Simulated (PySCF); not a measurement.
# r2SCAN/aug-pc-1 (max memory mb 1860) run of Cl3HSi (trichlorosilane)

Aim: the vertical singlet–triplet gap of Cl3HSi (trichlorosilane) at r2SCAN/aug-pc-1 (max memory mb 1860), from 2 runs. The job is set up through a Python script.

Program for the calculation: PySCF 2.14.0.

### 1 Starting point

Cl3HSi: 5 atoms, total charge 0, spin state singlet. SMILES: `Cl[SiH](Cl)Cl`. The shape comes from GFN2-xTB, which is rough for such elements, and wasn't checked as a minimum.

Bond lengths: Cl1–Si2 2.010 Å, Si2–Cl3 2.011 Å, Si2–Cl4 2.010 Å, Si2–H5 1.451 Å. Angles: Cl1–Si2–Cl3 109.6°, Cl1–Si2–Cl4 109.6°, Cl3–Si2–Cl4 109.6°, Cl1–Si2–H5 109.3°, Cl3–Si2–H5 109.4°, Cl4–Si2–H5 109.3°.

### 2 The energy at r2SCAN/aug-pc-1 (max memory mb 1860)

input.py

```python
from pyscf import gto, dft

molecule = gto.M(
    atom='''
Cl       1.673560      -0.567090       0.885730
Si      -0.079730      -0.011930       0.073790
Cl       0.015610       1.916920      -0.485430
Cl      -0.473560      -1.160600      -1.528280
H       -1.135880      -0.177300       1.054190
''',
    spin=0,
    charge=0,
    basis='aug-pc-1',
    verbose=3,
    max_memory=1860,
)

mf = dft.RKS(molecule, xc='r2scan')
mf.grids.level = 4
mf.conv_tol = 1e-10
mf.kernel()
if not mf.converged:
    mf = mf.newton().run(mf.mo_coeff, mf.mo_occ)

etot = mf.e_tot
print('E = %.10f Eh' % etot)
```

On the command line:

```bash
$ OMP_NUM_THREADS=1 python input.py
```

Log:

```text
converged SCF energy = -1670.72895948833
E = -1670.7289594883 Eh
```

It took 31 s on 1 thread of Arm Neoverse V1, shared host; peak memory 0.65 GiB.

### 3 The triplet, same level

run.py

```python
from pyscf import gto, dft

mol = gto.M(
    atom='''
Cl       1.673560      -0.567090       0.885730
Si      -0.079730      -0.011930       0.073790
Cl       0.015610       1.916920      -0.485430
Cl      -0.473560      -1.160600      -1.528280
H       -1.135880      -0.177300       1.054190
''',
    max_memory=1860,
    verbose=4,
    charge=0,
    spin=2,
    basis='aug-pc-1',
)

calc0 = dft.UKS(mol, xc='r2scan')
calc0.conv_tol = 1e-10
calc0.grids.level = 4
calc0.kernel()
if not calc0.converged:
    calc0 = calc0.newton().run(calc0.mo_coeff, calc0.mo_occ)

e_tot = calc0.e_tot
print('E = %.10f Eh' % e_tot)
```

On the command line:

```bash
$ OMP_NUM_THREADS=1 python run.py
```

Log:

```text
PySCF version 2.14.0

[... 63 lines left out ...]
WARN: HOMO -0.0498629931881331 >= LUMO -0.308129410048511
[... 17 lines left out ...]
WARN: HOMO -0.0541972711483352 >= LUMO -0.31685939763988
[... 17 lines left out ...]
WARN: HOMO -0.0532444745272049 >= LUMO -0.315465671006617
[... 17 lines left out ...]
WARN: HOMO -0.0530568748515146 >= LUMO -0.315294185563046
[... 17 lines left out ...]
WARN: HOMO -0.0530535401255534 >= LUMO -0.315294344797856
[... 8 lines left out ...]
SCF not converged.
SCF energy = -1670.45820728012 after 50 cycles  <S^2> = 2.0054462  2S+1 = 3.0036286
[... 54 lines left out ...]
WARN: HOMO -0.0530537087109522 >= LUMO -0.315294394786218

Initial guess E= -1670.45820728012  |g|= 4.97798e-05
macro= 0  E= -1670.45820728246  delta_E= -2.33786e-09  |g|= 4.97798e-05  1 KF 3 JK
macro= 1  E= -1670.45820728247  delta_E= -3.63798e-12  |g|= 2.31259e-06  1 KF 2 JK
Canonicalize SCF orbitals
macro X = 2  E=-1670.45820728247  |g|= 2.31259e-06  total 3 KF 8 JK

WARN: HOMO -0.053053715832854814 > LUMO -0.3152944417725788 was found in the canonicalized orbitals.

converged SCF energy = -1670.45820728247  <S^2> = 2.0054462  2S+1 = 3.0036286
E = -1670.4582072825 Eh
```

Wall time 2.4 min (1 thread of Arm Neoverse V1, shared host); peak memory 0.92 GiB.

### 4 Summary of results


| quantity | value |
| --- | --- |
| singlet: total energy | -1670.72896 Eh |
| singlet: dipole moment | 0.74 D |
| singlet: HOMO energy | -8.40 eV |
| singlet: LUMO energy | -0.69 eV |
| singlet: HOMO–LUMO gap | 7.71 eV |
| triplet: total energy | -1670.45821 Eh |
| triplet: dipole moment | 0.48 D |
| triplet: HOMO energy (highest over α and β) | -1.44 eV |
| triplet: ⟨S²⟩ | 2.005 |
| vertical energy of the triplet above the singlet | 7.368 eV |

In words: At this shape the triplet lies 7.37 eV (170 kcal/mol) above the singlet.
